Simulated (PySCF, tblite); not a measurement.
# C5H11ClGe2: geometry, infrared bands and NMR shifts

What infrared bands and NMR shifts should C5H11ClGe2 (`C[C@H]1[CH2][GeH2]/[C]1=[CH]\[GeH2][Cl]`) show?

The runs use tblite 0.8.0 and PySCF 2.14.0, with density-fitted response routines of our own; the level of theory stands in each step. All values are computed, except where a source is named. Atoms are numbered from 0 throughout.

### Step 1. Starting geometry

19 atoms, charge 0, multiplicity 1; geometry from: force field or distance geometry start.

Bonds of the start (Å): C0–C1 1.50, C1–C2 1.53, C2–Ge3 1.92, Ge3–C4 1.91, C4–C5 1.31, C5–Ge6 1.92, Ge6–Cl7 2.15, C4–C1 1.51, C0–H8 1.12, C0–H9 1.12, C0–H10 1.11, C1–H11 1.10, C2–H12 1.09, C2–H13 1.10, Ge3–H14 1.53, Ge3–H15 1.55, C5–H16 1.09, Ge6–H17 1.57, Ge6–H18 1.55.

### Step 2. Optimising the geometry with GFN2-xTB

The job: settings as JSON, then the geometry in Å.

```
{"job": {"kind": "relax", "xc": "GFN2-xTB", "basis": "xTB"}, "charge": 0, "multiplicity": 1}
C     -1.811900     1.318200    -0.688500
C     -1.336400     0.161500     0.140400
C     -1.592900    -1.179800    -0.539400
Ge     0.009600    -1.829400     0.293800
C      0.172900     0.068200     0.191800
C      1.087500     0.998300     0.139700
Ge     2.938400     0.479600     0.207200
Cl     3.229500    -1.416600    -0.769300
H     -1.012900     1.556800    -1.438200
H     -2.694300     0.992800    -1.300700
H     -2.055600     2.213500    -0.083400
H     -1.744100     0.206900     1.161900
H     -1.521300    -1.051900    -1.619700
H     -2.546400    -1.587000    -0.167400
H      0.914200    -2.592300    -0.677800
H     -0.099200    -2.347900     1.745300
H      0.863500     2.064900     0.073100
H      3.341900     0.370800     1.718400
H      3.847700     1.582700    -0.379500
```

The run is started by

```console
$ OMP_NUM_THREADS=1 python probes_run.py task.json out
```

One launch serves the whole session: the jobs run in the order shown.

**Question.** This job is followed by: GFN2-xTB harmonic vibrations, gas phase; GIAO PBE0/pcSseg-1 NMR shielding, non-relativistic, gas phase. What will the session give for the following? strongest single infrared mode (GFN2-xTB); zero-point energy (GFN2-xTB); 13C shifts against TMS (PBE0/pcSseg-1); 1H shifts against TMS (PBE0/pcSseg-1, means over atoms taken as alike); 73Ge shifts against GeMe4 (PBE0/pcSseg-1); 35Cl shifts against HCl (PBE0/pcSseg-1); surface potential, least and greatest.

**Answer**, as computed:

| quantity | value |
| --- | --- |
| strongest single infrared mode (GFN2-xTB) | 1972 cm⁻¹, 480 km/mol |
| zero-point energy (GFN2-xTB) | 83.0 kcal/mol |
| 13C shifts against TMS (PBE0/pcSseg-1) | 195.3, 128.1, 47.5, 28.1, 23.9 ppm |
| 1H shifts against TMS (PBE0/pcSseg-1, means over atoms taken as alike) | 6.31, 5.65, 5.61, 5.44, 5.39, 3.20, 2.11, 1.47, 1.18 ppm |
| 73Ge shifts against GeMe4 (PBE0/pcSseg-1) | -22, -133 ppm |
| 35Cl shifts against HCl (PBE0/pcSseg-1) | -93 ppm |
| surface potential, least and greatest | -0.61 V and 1.35 V |

**Reading.** Relaxing lowered the energy by 0.793 eV in 130 steps; the close pair that moved most is C2–Ge3, from 1.919 to 2.003 Å. The lowest mode is slightly imaginary (13i cm⁻¹), a soft motion within the noise of the Hessian, so the minimum is not strictly shown. The strongest single mode, at 1972 cm⁻¹, moves mainly H15 and H14. GFN2-xTB is a fitted tight-binding method: band positions and strengths are rough. Its intensities can rank the bands wrongly. The most deshielded hydrogen is H16 (hydrogen on an alkene CH), at 6.31 ppm: olefinic region. At PBE0/pcSseg-1: The largest span, 348 ppm, is at Ge6, where the paramagnetic term is -1401 ppm. By nearest atom (PBE0/pcSseg-1), the HOMO sits on C5 36 %; C4 28 % and the LUMO on C4, C5 about 29 % each; H11, H16 about 6 % each. Spin-orbit coupling is left out, which matters for shieldings and couplings at and beside the heavy atoms.

Wall times with 19 atoms in the input: PBE0/pcSseg-1 NMR shielding in PySCF, 2.4 min, on one thread of Arm Neoverse N1. The hosts were shared with other jobs.
